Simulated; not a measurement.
# P: the order of phases at one pressure, part 2 of 2

Which of fcc, bcc, hcp, omega, sc, beta tin has the lowest enthalpy for P at one common pressure? The runs shown use LAPW. Companion runs by PAW are cited.

DFT PBE; a cell built from a prototype (fcc type), not taken from measurement. Earlier steps stand in the parts before.

### 5 Omega relaxed under pressure, LAPW

Input file input.yaml:

```yaml
crystal:
  lattice:
    - [4.420295634, 0.0, 0.0]
    - [-2.210147817, 3.8280883113, 0.0]
    - [0.0, 0.0, 2.4897664978]
  atoms:
    - { symbol: P, position: [0.0, 0.0, 0.0] }
    - { symbol: P, position: [0.3333333333, 0.6666666667, 0.5] }
    - { symbol: P, position: [0.6666666667, 0.3333333333, 0.5] }
kpoints:
  mp_grid: { grid: [8, 8, 12] }
scf:
  occupations: { method: fermi_dirac, width: 0.05 }
hamiltonian:
  xc: pbe
  pseudopotentials: { kind: all_electron, lapw: { basis_error: 0.0005 } }
output:
  forces: true
  stress: true
  eigenvalues: true
relax:
  f_tol: 0.005
  max_steps: 12
  cell: { p_target: 2.2, stress_tol: 0.03 }
```

Command:

```bash
$ dft run input.yaml --threads 1 --pin off --max-ram 3584MiB --backend cpu --events-out ev --progress --plain --runs-dir out
```

Standard output, cut to the lines that bear on the results:

```text
[...]
LAPW: plane waves up to 7.432 Å⁻¹, error target 5.0e-4 eV per atom; small_component_spin mean_spin; P in spheres of 1.208 Å, 13 of its electrons in bands, Dirac shells []
[...]
Pseudopotentials: kind: all_electron
Pseudopotential: P, LAPW, valence charge 13, Koelling and Harmon's equation, gaussian nucleus
Functional definition: PBE
[...]
Crystal: 3 atoms, lattice volume = 42.130 Å³
Basis set: ecut = 210.43094243234412 eV, 269 PW (Γ), exchange–correlation at level 2
Bands: 24, of which v1, the nominal top of the filled ones, is band 20 counted from 1 (19 counted from 0)
Symmetry: 24 space group operations
Space group: P6/mmm (ITA 191), of the structure as read, at distance tolerance 3.5e-5 Å
k-points: 70 of 768
[...]
SCF iter   1: F=—  HF=-27924.906146 eV  |F-HF|=—  |Δ(HF+E_count)|=         —  Δρ=1.52e-2  dr2=4.73e-2  ethr=1.16e-4  ⟨swp⟩=3.6  Hψ=21912  notcnv=0
[...]
  atom   2  P      0.00000000    -0.00000000     0.00000000
  atom   3  P      0.00000000     0.00000000     0.00000000
[...]
--- Stress (GPa, compression-positive) ---
        2.213114       0.000000      -0.000000
        0.000000       2.213114      -0.000000
       -0.000000      -0.000000       2.224738
  P = ⅓ Tr σ = 2.2170 GPa (22.170 kbar)
--- Band table (eV; the first three rows and the last of 70) ---
[...]
--- Relaxed structure (2 steps of the walk, 2 accepted, 1 SCFs on fresh bases) ---
  F+E_penalty+E_count = -27924.88689037 eV   max|allowed force component| = 2.313e-18 eV/Å   (the final SCF, on the basis selected at the relaxed cell)
  cell:  # Å, volume = 42.1484 Å³
    - [4.421002897982761, 0.0, 0.0]
    - [-2.2105014489913803, 3.8287008198576937, 0.0]
    - [0.0, 0.0, 2.490057355032272]
  atoms:
    - { symbol: P, position: [0.0, 0.0, 0.0] }
    - { symbol: P, position: [0.33333333333333326, 0.6666666666666665, 0.49999999999999994] }
    - { symbol: P, position: [0.6666666666666666, 0.33333333333333326, 0.49999999999999994] }
```

Run time: 14 s. Hardware: 1 thread of Intel Xeon 6975P-C (Granite Rapids), shared host; peak memory 0.36 GiB.

The steps of the relaxation:

| step | energy from step 1 (eV/cell) | largest force component (eV/Å) | pressure (GPa) | volume (Å³) |
| --- | --- | --- | --- | --- |
| 1 | 0.0000 | 0.0000 | 2.26 | 42.13 |
| 2 | -0.0003 | 0.0000 | 2.22 | 42.15 |
| 3 | -0.0003 | 0.0000 | 2.22 | 42.15 |

Step 1 is the start. Step 3 repeats the geometry before on a plane-wave basis chosen anew for that cell, so the energy can jump there without any move; the table keeps such jumps.

| input's cell | before | after | change |
| --- | --- | --- | --- |
| a (Å) | 4.420 | 4.421 | +0.0 % |
| b (Å) | 4.420 | 4.421 | +0.0 % |
| c (Å) | 2.490 | 2.490 | +0.0 % |
| volume (Å³/atom) | 14.04 | 14.05 | +0.0 % |

This run gives: pressure 2.22 GPa; no gap.

### 6 Sc relaxed under pressure, LAPW

Input file input.yaml:

```yaml
crystal:
  lattice:
    - [2.4316398086, 0.0, 0.0]
    - [0.0, 2.4316398086, 0.0]
    - [0.0, 0.0, 2.4316398086]
  atoms:
    - { symbol: P, position: [0.0, 0.0, 0.0] }
kpoints:
  mp_grid: { grid: [15, 15, 15] }
scf:
  occupations: { method: fermi_dirac, width: 0.05 }
hamiltonian:
  xc: pbe
  pseudopotentials: { kind: all_electron, lapw: { basis_error: 0.0005 } }
output:
  forces: true
  stress: true
  eigenvalues: true
relax:
  f_tol: 0.005
  max_steps: 12
  cell: { p_target: 2.2, stress_tol: 0.03 }
```

Command:

```bash
$ dft run input.yaml --threads 1 --pin off --max-ram 3584MiB --backend cpu --events-out ev --progress --plain --runs-dir out
```

Standard output, cut to the lines that bear on the results:

```text
[...]
LAPW: plane waves up to 7.670 Å⁻¹, error target 5.0e-4 eV per atom; small_component_spin mean_spin; P in spheres of 1.179 Å, 13 of its electrons in bands, Dirac shells []
[...]
Pseudopotentials: kind: all_electron
Pseudopotential: P, LAPW, valence charge 13, Koelling and Harmon's equation, gaussian nucleus
Functional definition: PBE
[...]
Crystal: 1 atoms, lattice volume = 14.378 Å³
Basis set: ecut = 224.12823670920076 eV, 93 PW (Γ), exchange–correlation at level 2
Bands: 11, of which v1, the nominal top of the filled ones, is band 7 counted from 1 (6 counted from 0)
Symmetry: 48 space group operations
Space group: Pm-3m (ITA 221), of the structure as read, at distance tolerance 2.4e-5 Å
k-points: 120 of 3375
[...]
SCF iter   1: F=—  HF=-9308.869791 eV  |F-HF|=—  |Δ(HF+E_count)|=         —  Δρ=2.59e-2  dr2=6.44e-2  ethr=4.94e-4  ⟨swp⟩=2.7  Hψ=9455  notcnv=0
[...]
Fermi energy:    12.677234 eV
[...]
--- Forces (eV/Å), atoms counted from 1 ---
  atom   1  P     -0.00000000    -0.00000000     0.00000000
[...]
--- Stress (GPa, compression-positive) ---
        2.214926      -0.000000       0.000000
       -0.000000       2.214926       0.000000
        0.000000       0.000000       2.214926
  P = ⅓ Tr σ = 2.2149 GPa (22.149 kbar)
--- Band table (eV; the first three rows and the last of 120) ---
  k-point 0: bands = ["-156.6625", "-107.1549", "-107.1549", "-107.1549", "-4.0455", "17.6779", "17.6779", "17.6779", "19.2921", "19.2921", "27.0131"]
[...]
--- Relaxed structure (2 steps of the walk, 2 accepted, 1 SCFs on fresh bases) ---
  F+E_penalty+E_count = -9308.87433496 eV   max|allowed force component| = 0.000e0 eV/Å   (the final SCF, on the basis selected at the relaxed cell)
  cell:  # Å, volume = 14.3810 Å³
    - [2.43181241136308, -1.2839532962581572e-34, 0.0]
    - [-1.2839532962581572e-34, 2.43181241136308, 0.0]
    - [0.0, 0.0, 2.43181241136308]
  atoms:
    - { symbol: P, position: [0.0, 0.0, 0.0] }
```

Run time: 6.2 s. Hardware: 1 thread of Intel Xeon 6975P-C (Granite Rapids), shared host; peak memory 0.27 GiB.

Relaxation path:

| step | energy from step 1 (eV/cell) | largest force component (eV/Å) | pressure (GPa) | volume (Å³) |
| --- | --- | --- | --- | --- |
| 1 | 0.0000 | 0.0000 | 2.24 | 14.38 |
| 2 | 0.0000 | 0.0000 | 2.22 | 14.38 |
| 3 | 0.0000 | 0.0000 | 2.21 | 14.38 |

Step 1 is the start. Step 3 repeats the geometry before on a plane-wave basis chosen anew for that cell, so the energy can jump there without any move; the table keeps such jumps.

| input's cell | before | after | change |
| --- | --- | --- | --- |
| a (Å) | 2.432 | 2.432 | +0.0 % |
| b (Å) | 2.432 | 2.432 | +0.0 % |
| c (Å) | 2.432 | 2.432 | +0.0 % |
| volume (Å³/atom) | 14.38 | 14.38 | +0.0 % |

Result: pressure 2.21 GPa; no gap.

### 7 Beta tin relaxed under pressure, LAPW

Input file input.yaml:

```yaml
crystal:
  lattice:
    - [-2.4229836521, 2.4229836521, 1.2521459409]
    - [2.4229836521, -2.4229836521, 1.2521459409]
    - [2.4229836521, 2.4229836521, -1.2521459409]
  atoms:
    - { symbol: P, position: [-0.375, -0.125, -0.25] }
    - { symbol: P, position: [0.375, 0.125, 0.25] }
kpoints:
  mp_grid: { grid: [17, 17, 17] }
scf:
  occupations: { method: fermi_dirac, width: 0.05 }
hamiltonian:
  xc: pbe
  pseudopotentials: { kind: all_electron, lapw: { basis_error: 0.0005 } }
output:
  forces: true
  stress: true
  eigenvalues: true
relax:
  f_tol: 0.005
  max_steps: 12
  cell: { p_target: 2.2, stress_tol: 0.03 }
```

Command:

```bash
$ dft run input.yaml --threads 1 --pin off --max-ram 3584MiB --backend cpu --events-out ev --progress --plain --runs-dir out
```

Standard output:

```text
The last accepted step is kept in <dir> (removed where the run ends without a failure and the disk answers)
LAPW: plane waves up to 7.383 Å⁻¹, error target 5.0e-4 eV per atom; small_component_spin mean_spin; P in spheres of 1.214 Å, 13 of its electrons in bands, Dirac shells []
Engine: dft
Pseudopotentials: kind: all_electron
Pseudopotential: P, LAPW, valence charge 13, Koelling and Harmon's equation, gaussian nucleus
Functional definition: PBE
  parameter kappa = 0.804
  parameter beta = 0.06672455060314922
  exchange = pbe_x(kappa = kappa, mu = beta*pi^2/3)
  correlation = pbe_c(beta = beta)
Crystal: 2 atoms, lattice volume = 29.405 Å³
Basis set: ecut = 207.67473843795239 eV, 187 PW (Γ), FFT grids on a1+a2, a2, a3, exchange–correlation at level 2
Bands: 17, of which v1, the nominal top of the filled ones, is band 13 counted from 1 (12 counted from 0)
Symmetry: 16 space group operations
Space group: I41/amd (ITA 141), of the structure as read, at distance tolerance 3.1e-5 Å
k-points: 405 of 4913
Non-local potential: P, projectors of the file, none
Initial density: superposition of atomic densities (chi_scale 0.1, normalization cell)
Initial wavefunctions: plane waves of lowest kinetic energy (no species holds an atomic orbital)
Functional: x = pbe(κ = 0.804, μ = 0.2195149727645171), c = pbe(β = 0.06672455060314922)
iter 1 solved again at ethr=3.48e-4 eV; its pass at ethr=1.00e-1 eV (dr2=9.04e-2 eV) is discarded
SCF iter   1: F=—  HF=-18617.168827 eV  |F-HF|=—  |Δ(HF+E_count)|=         —  Δρ=2.23e-2  dr2=9.05e-2  ethr=3.48e-4  ⟨swp⟩=2.8  Hψ=48438  notcnv=0
preconditioner: auto → none  [metal: Δε(μ)=0.020 eV  Ē_g=10.916 eV  σ=0.050 eV  W_gap=0.10  n_scr=8 (ndim 8)  ℏωp=21.7 eV  f_vac=0.000  D(μ)=0.43/eV (n_scr^D=0)  sad-step TF]
SCF iter   2: F=—  HF=-18617.165462 eV  |F-HF|=—  |Δ(HF+E_count)|=   3.37e-3  Δρ=1.48e-2  dr2=4.41e-2  ethr=3.48e-4  ⟨swp⟩=2.0  Hψ=19313  notcnv=0
iter 3 solved again at ethr=6.32e-7 eV; its pass at ethr=1.69e-4 eV (dr2=1.64e-4 eV) is discarded
SCF iter   3: F=—  HF=-18617.165409 eV  |F-HF|=—  |Δ(HF+E_count)|=   5.30e-5  Δρ=9.07e-4  dr2=1.63e-4  ethr=6.32e-7  ⟨swp⟩=2.0  Hψ=33669  notcnv=0
SCF iter   4: F=—  HF=-18617.165516 eV  |F-HF|=—  |Δ(HF+E_count)|=         —  Δρ=1.70e-4  dr2=4.94e-6  ethr=6.28e-7  ⟨swp⟩=2.1  Hψ=19365  notcnv=0
the basis was enlarged: its passes take 94.9 KiB over the memory plan, 1 of 1 planned eigensolver slots
SCF iter   5: F=—  HF=-18617.165532 eV  |F-HF|=—  |Δ(HF+E_count)|=   1.59e-5  Δρ=2.20e-5  dr2=8.21e-8  ethr=1.90e-8  ⟨swp⟩=3.0  Hψ=21318  notcnv=0
SCF iter   6: F=-18617.165532 eV  HF=-18617.165532 eV  |F-HF|=1.88e-9  |Δ(HF+E_count)|=   1.57e-7  Δρ=2.11e-6  dr2=7.00e-10  ethr=3.16e-10  ⟨swp⟩=3.0  Hψ=21236  notcnv=0
SCF 1 converged in 6 iterations: F = -18617.165532 eV  dr2 = 7.00e-10
relax step   1: F+E_penalty+E_count = -18617.16553236 eV  Δ(F+E_penalty+E_count) = +0.000e0 eV  max|allowed force component| = 1.735e-18 eV/Å  Δτ_max = 0.0000 Å  P = +2.256 GPa  Ω = 29.405 Å³  (6 SCF iters, accepted)
Crystal: 2 atoms, lattice volume = 29.415 Å³
Basis set: ecut = 207.6237488381182 eV, 187 PW (Γ), FFT grids on a1+a2, a2, a3, exchange–correlation at level 2
Initial density: handed on by an earlier stage of this run
Initial wavefunctions: those handed on with the density
iter 1 solved again at ethr=1.42e-10 eV; its pass at ethr=1.00e-1 eV (dr2=3.68e-8 eV) is discarded
SCF iter   1: F=—  HF=-18617.165684 eV  |F-HF|=—  |Δ(HF+E_count)|=         —  Δρ=9.47e-6  dr2=2.26e-8  ethr=1.42e-10  ⟨swp⟩=5.2  Hψ=40002  notcnv=0
preconditioner: auto → none  [metal: Δε(μ)=0.017 eV  Ē_g=10.910 eV  σ=0.050 eV  W_gap=0.08  n_scr=8 (ndim 8)  ℏωp=21.7 eV  f_vac=0.000  D(μ)=0.43/eV (n_scr^D=0)]
SCF iter   2: F=-18617.165684 eV  HF=-18617.165684 eV  |F-HF|=4.40e-10  |Δ(HF+E_count)|=   7.80e-8  Δρ=4.26e-6  dr2=4.41e-9  ethr=8.70e-11  ⟨swp⟩=2.0  Hψ=19292  notcnv=0
SCF 2 converged in 2 iterations: F = -18617.165684 eV  dr2 = 4.41e-9
relax step   2: F+E_penalty+E_count = -18617.16568370 eV  Δ(F+E_penalty+E_count) = -1.513e-4 eV  max|allowed force component| = 2.602e-18 eV/Å  Δτ_max = 0.0000 Å  P = +2.216 GPa  Ω = 29.415 Å³  (2 SCF iters, accepted)
iter 1 solved again at ethr=8.32e-11 eV; its pass at ethr=1.00e-1 eV (dr2=2.16e-8 eV) is discarded
SCF iter   1: F=—  HF=-18617.165684 eV  |F-HF|=—  |Δ(HF+E_count)|=         —  Δρ=4.26e-6  dr2=4.40e-9  ethr=8.32e-11  ⟨swp⟩=4.4  Hψ=39172  notcnv=0  reapply=23
SCF iter   2: F=-18617.165684 eV  HF=-18617.165684 eV  |F-HF|=1.09e-11  |Δ(HF+E_count)|=   8.15e-8  Δρ=1.98e-6  dr2=9.21e-10  ethr=1.69e-11  ⟨swp⟩=2.0  Hψ=19292  notcnv=0
SCF 3 converged in 2 iterations: F = -18617.165684 eV  dr2 = 9.21e-10
relax step   3: F+E_penalty+E_count = -18617.16568385 eV  Δ(F+E_penalty+E_count) = -1.513e-7 eV  max|allowed force component| = 4.337e-18 eV/Å  Δτ_max = 0.0000 Å  P = +2.216 GPa  Ω = 29.415 Å³  stress off target by 1.90e-2 GPa  SCF on the basis re-selected at this cell (its energy is not comparable with the rows above)  (2 SCF iters)
basis re-selected at this cell: Δ(F+E_penalty+E_count) = -1.513e-7 eV, ΔP = -0.000 GPa vs the last step (what re-selecting the basis moved, after the strain that the cell walked since its last selection, with what the two solves' SCF thresholds leave and, on support functions, any second-order correction that the steps lacked; it is no measure of the basis error at this ecutwfc). This SCF's stress stands 1.90e-2 GPa from its target on what of the cell is left free (relax.cell.stress_tol is 3.00e-2 GPa) and its largest allowed force component is 4.34e-18 eV/Å (relax.f_tol is 5.00e-3 eV/Å): within both
SCF converged after 2 iterations
Free energy (F): -18617.165684 eV
Harris-Foulkes:  -18617.165684 eV  (|F-HF|=1.09e-11)
Internal energy: -18617.161715 eV  (E = F + TS)
E sigma→0 (E₀):  -18617.163699 eV
Entropy (-TS):   -0.003969 eV (-1.984 meV/atom)
Fermi energy:    12.434674 eV
--- Per-component energies (eV) ---
  E_band       = -1862.169825
  E_kinetic    = 18684.081305
  E_xc         = -1263.287665
  E_electrostatic = -36037.955354  (all electrons and nuclei)
  E_smearing   = -0.003969  (= −TS)
  E_closure    = 0.000000  (closes the sum)
  E_atoms      = -18607.248528  (free atoms, spherical and without spin; not in F)
  Σ components = -18617.165684   (vs F -18617.165684, Δ=0.00e0)
  Basis errors (estimates in eV, not in F): energy 2.8e-4 per atom: plane waves 2.6e-4 (1.4e-4 summed), levels above the bands 6.5e-53, relativity 4.4e-9, radial functions 2.1e-5, core shells 1.5e-14; eigenvalues (radial functions only) 1.0e-6; not estimated: angular momenta, meshes, grids; target (lapw.basis_error) 5.0e-4; muffin-tin radii P 1.214 Å
--- Forces (eV/Å), atoms counted from 1 ---
  atom   1  P      0.00000000     0.00000000    -0.00000000
  atom   2  P     -0.00000000     0.00000000     0.00000000
  max |Σ_I F_I| component: 5.20e-18 eV/Å
--- Stress (GPa, compression-positive) ---
        2.219040       0.000000       0.000000
        0.000000       2.219040      -0.000000
        0.000000      -0.000000       2.211134
  P = ⅓ Tr σ = 2.2164 GPa (22.164 kbar)
--- Band table (eV; the first three rows and the last of 405) ---
  k-point 0: bands = ["-157.0545", "-157.0538", "-107.5555", "-107.5555", "-107.5527", "-107.5527", "-107.5518", "-107.5517", "-4.0738", "5.1228", "7.3040", "7.3040", "13.5023", "17.2076", "17.2076", "18.3012", "19.1662"]
  k-point 1: bands = ["-157.0545", "-157.0538", "-107.5555", "-107.5555", "-107.5527", "-107.5527", "-107.5518", "-107.5517", "-4.0337", "4.7920", "7.3426", "7.5476", "13.6997", "16.5962", "17.0058", "18.7416", "19.1478"]
  k-point 2: bands = ["-157.0545", "-157.0539", "-107.5554", "-107.5554", "-107.5528", "-107.5528", "-107.5517", "-107.5517", "-3.9134", "4.0640", "7.4583", "8.0326", "14.2724", "15.6203", "16.4809", "19.0965", "19.1302"]
  k-point 404: bands = ["-157.0542", "-157.0542", "-107.5558", "-107.5557", "-107.5525", "-107.5525", "-107.5518", "-107.5517", "0.2140", "0.3465", "3.8662", "3.9977", "17.2777", "17.2973", "19.7807", "19.9291", "23.6062"]
--- Relaxed structure (2 steps of the walk, 2 accepted, 1 SCFs on fresh bases) ---
  F+E_penalty+E_count = -18617.16568385 eV   max|allowed force component| = 4.337e-18 eV/Å   (the final SCF, on the basis selected at the relaxed cell)
  cell:  # Å, volume = 29.4155 Å³
    - [-2.4233443276021647, 2.4233443276021647, 1.2522344017206257]
    - [2.4233443276021647, -2.4233443276021647, 1.2522344017206257]
    - [2.4233443276021647, 2.4233443276021647, -1.2522344017206257]
  atoms:
    - { symbol: P, position: [-0.375, -0.12500000000000003, -0.25] }
    - { symbol: P, position: [0.375, 0.12500000000000003, 0.25] }
```

It took 37 s on 1 thread of Intel Xeon 6975P-C (Granite Rapids), shared host; peak memory 0.6 GiB.

Relaxation path:

| step | energy from step 1 (eV/cell) | largest force component (eV/Å) | pressure (GPa) | volume (Å³) |
| --- | --- | --- | --- | --- |
| 1 | 0.0000 | 0.0000 | 2.26 | 29.40 |
| 2 | -0.0002 | 0.0000 | 2.22 | 29.42 |
| 3 | -0.0002 | 0.0000 | 2.22 | 29.42 |

Step 1 is the start. Step 3 repeats the geometry before on a plane-wave basis chosen anew for that cell, so the energy can jump there without any move; the table keeps such jumps.

| input's cell | before | after | change |
| --- | --- | --- | --- |
| a (Å) | 3.648 | 3.649 | +0.0 % |
| b (Å) | 3.648 | 3.649 | +0.0 % |
| c (Å) | 3.648 | 3.649 | +0.0 % |
| volume (Å³/atom) | 14.70 | 14.71 | +0.0 % |

Result: pressure 2.22 GPa; no gap.

### 8 All runs together

The PAW rows are taken from companion runs at the same settings.

Enthalpy per atom, H = F + pV at p = 2.2 GPa, from each method's lowest phase:

```
method     start  space group, start → end  volume (Å³/atom)  pressure (GPa)  enthalpy (meV/atom)
  LAPW       fcc             Fm-3m → Fm-3m            14.134             2.2                751.3
  LAPW       bcc             Im-3m → Im-3m            13.918             2.2                577.5
  LAPW       hcp       P6_3/mmc → P6_3/mmc            14.820             2.2                299.0
  LAPW     omega           P6/mmm → P6/mmm            14.049             2.2                574.2
  LAPW        sc             Pm-3m → Pm-3m            14.381             2.2                  0.0
  LAPW  beta tin       I4_1/amd → I4_1/amd            14.708             2.2                296.0
   PAW       fcc             Fm-3m → Fm-3m            14.126             2.2                751.4
   PAW       bcc             Im-3m → Im-3m            13.912             2.2                577.4
   PAW       hcp       P6_3/mmc → P6_3/mmc            14.810             2.2                299.1
   PAW     omega           P6/mmm → P6/mmm            14.043             2.2                574.1
   PAW        sc             Pm-3m → Pm-3m            14.378             2.2                  0.0
   PAW  beta tin       I4_1/amd → I4_1/amd            14.702             2.2                296.2
```

### 9 Summary of results

This closing draws on all 2 parts.

```
     quantity                              value
     pressure                            2.2 GPa
lowest (LAPW)  sc, 296.0 meV/atom under beta tin
 lowest (PAW)  sc, 296.2 meV/atom under beta tin
```

**Reading.** By LAPW the order is sc < beta tin < hcp < omega < bcc < fcc. By PAW the order is sc < beta tin < hcp < omega < bcc < fcc. The methods agree on the lowest phase. Only these structures were tried, with electrons smeared by 0.05 eV and without vibrations, so the true ground state may be another. The k meshes differ between phases and weren't tested, which can move differences by some meV. The hcp start ended with c/a = 0.98, far from close packing.
